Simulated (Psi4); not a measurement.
**GaF (SMILES [F][Ga]): MP2/def2-TZVPP (density fitting, density fitting for correlation, sweep point 4)**

What is the vertical ionisation energy of GaF at MP2/def2-TZVPP (density fitting, density fitting for correlation, sweep point 4)? 

The results are computed with Psi4 1.11.

**1. Starting point**

GaF: 2 atoms, total charge 0, spin state singlet. SMILES: `[F][Ga]`. The shape comes from GFN2-xTB, which is rough for such elements, and wasn't checked as a minimum.

Bond lengths: F1–Ga2 1.799 Å.

**2. A single-point energy at MP2/def2-TZVPP (density fitting, density fitting for correlation, sweep point 4)**

The input, job.inp:

```
memory 1600 MB

molecule {
  F      0.000000     0.000000     0.000000
  Ga     0.000000     0.000000     1.799150
  symmetry c1
}

set {
  basis def2-TZVPP
  puream true
  scf_type df
  num_frozen_docc 10
}

e_tot = energy('mp2')
```

The run is started by

```sh
$ psi4 -i job.inp -o job.out -n 1
```

job.out:

```text
[...]
  Running in c1 symmetry.
[...]
  Nuclear repulsion =   82.061218784942895
[...]
  Multiplicity = 1
[...]
  Nalpha       = 20
  Nbeta        = 20
[...]
    Number of basis functions: 79
[...]
   @DF-RHF iter   1: -2021.46726053004340   -3.57239e+00   3.58052e-02 ADIIS/DIIS
[...]
   @DF-RHF iter  11: -2022.78953541310102   -1.27329e-11   5.65973e-09 DIIS
[...]
    Orbital Energies [Eh]
    ---------------------
    Doubly Occupied:
       1A   -378.825777     2A    -48.175843     3A    -42.502541
       4A    -42.502541     5A    -42.500669     6A    -26.213686
       7A     -6.404844     8A     -4.495483     9A     -4.495483
      10A     -4.490310    11A     -1.493188    12A     -1.208033
      13A     -1.208033    14A     -1.203027    15A     -1.203027
      16A     -1.198891    17A     -0.630207    18A     -0.574031
      19A     -0.574031    20A     -0.367761
[...]
  @DF-RHF Final Energy: -2022.78953541310102
   => Energetics <=
    Nuclear Repulsion Energy =             82.0612187849428949
    One-Electron Energy =               -2989.1666935999414818
    Two-Electron Energy =                 884.3159394018977082
    Total Energy =                      -2022.7895354131010208
[...]
 Multipole Moments:
 ------------------------------------------------------------------------------------
     Multipole            Electronic (a.u.)      Nuclear  (a.u.)        Total (a.u.)
 ------------------------------------------------------------------------------------
 L = 1.  Multiply by 2.5417464519 to convert [e a0] to [Debye]
 Dipole X            :          0.0000000            0.0000000            0.0000000
 Dipole Y            :          0.0000000            0.0000000            0.0000000
 Dipole Z            :          2.1515396           -1.2134090            0.9381307
 Magnitude           :                                                    0.9381307
[...]
```

Run time: 2.3 s. Hardware: 1 thread of Intel Xeon Platinum 8259CL at 2.50GHz (Skylake/Cascade Lake), shared host; peak memory 0.24 GiB.

**3. The doublet cation at the same level**

The input, job.inp:

```
memory 1600 MB

molecule {
  1 2
  F      0.000000     0.000000     0.000000
  Ga     0.000000     0.000000     1.799150
  units angstrom
  symmetry c1
}

set globals {
  basis def2-TZVPP
  reference uhf
  puream true
  scf_type df
  num_frozen_docc 10
  maxiter 150
}

result, w = energy('mp2', return_wfn=True)
```

The run is started by

```sh
$ psi4 job.inp job.out -n 1
```

job.out:

```text
[...]
  Running in c1 symmetry.
[...]
  Nuclear repulsion =   82.061218784942895
[...]
  Multiplicity = 2
[...]
  Nalpha       = 20
  Nbeta        = 19
[...]
    Number of basis functions: 79
[...]
   @DF-UHF iter   1: -2021.28444577703090   -3.38958e+00   3.45523e-02 DIIS/ADIIS
[...]
   @DF-UHF iter  14: -2022.44409462852605   -6.36646e-12   5.29994e-09 DIIS
[...]
   @S^2 Observed:                7.645855889E-01
[...]
    Orbital Energies [Eh]
    ---------------------
    Alpha Occupied:
       1A   -379.188079     2A    -48.534175     3A    -42.860976
       4A    -42.860976     5A    -42.858779     6A    -26.509265
       7A     -6.765803     8A     -4.855662     9A     -4.855662
      10A     -4.849343    11A     -1.782918    12A     -1.568264
      13A     -1.568264    14A     -1.561212    15A     -1.561212
      16A     -1.553755    17A     -0.927227    18A     -0.850487
      19A     -0.850487    20A     -0.723560
    Alpha Virtual:
      21A     -0.223117    22A     -0.223117    23A     -0.122546
      24A      0.033758    25A      0.046442    26A      0.046442
[...]
  @DF-UHF Final Energy: -2022.44409462852605
   => Energetics <=
    Nuclear Repulsion Energy =             82.0612187849428949
    One-Electron Energy =               -2975.7785350250860574
    Two-Electron Energy =                 871.2732216116171458
    Total Energy =                      -2022.4440946285260452
  UHF NO Occupations:
  HONO-2 :   18  A 1.9998483
  HONO-1 :   19  A 1.9932099
[...]
 Multipole Moments:
 ------------------------------------------------------------------------------------
     Multipole            Electronic (a.u.)      Nuclear  (a.u.)        Total (a.u.)
 ------------------------------------------------------------------------------------
 L = 1.  Multiply by 2.5417464519 to convert [e a0] to [Debye]
 Dipole X            :          0.0000000            0.0000000            0.0000000
 Dipole Y            :          0.0000000            0.0000000            0.0000000
 Dipole Z            :          3.0786992           -1.2134090            1.8652902
 Magnitude           :                                                    1.8652902
[...]
```

Wall time 2.5 s (1 thread of Intel Xeon Platinum 8259CL at 2.50GHz (Skylake/Cascade Lake), shared host); peak memory 0.25 GiB.

**4. What came out**

At MP2/def2-TZVPP (density fitting, density fitting for correlation, sweep point 4), 10 core orbitals frozen:

```
                                                                  quantity           value
                                                 singlet GaF: total energy  -2023.24224 Eh
                          singlet GaF: HOMO energy (Hartree–Fock orbitals)       -10.01 eV
                          singlet GaF: LUMO energy (Hartree–Fock orbitals)         1.13 eV
                        singlet GaF: HOMO–LUMO gap (Hartree–Fock orbitals)        11.14 eV
                 singlet GaF: correlation energy (10 core orbitals frozen)      -452.7 mEh
                                              doublet cation: total energy  -2022.86505 Eh
doublet cation: HOMO energy (Hartree–Fock orbitals) (highest over α and β)       -19.69 eV
 doublet cation: LUMO energy (Hartree–Fock orbitals) (lowest over α and β)        -8.83 eV
              doublet cation: correlation energy (10 core orbitals frozen)      -421.0 mEh
                         doublet cation: ⟨S²⟩ of the reference determinant           0.765
                        vertical ionisation energy (to the doublet cation)       10.264 eV
```

**Reading.** Removing an electron at fixed nuclei costs 10.26 eV (990 kJ/mol).
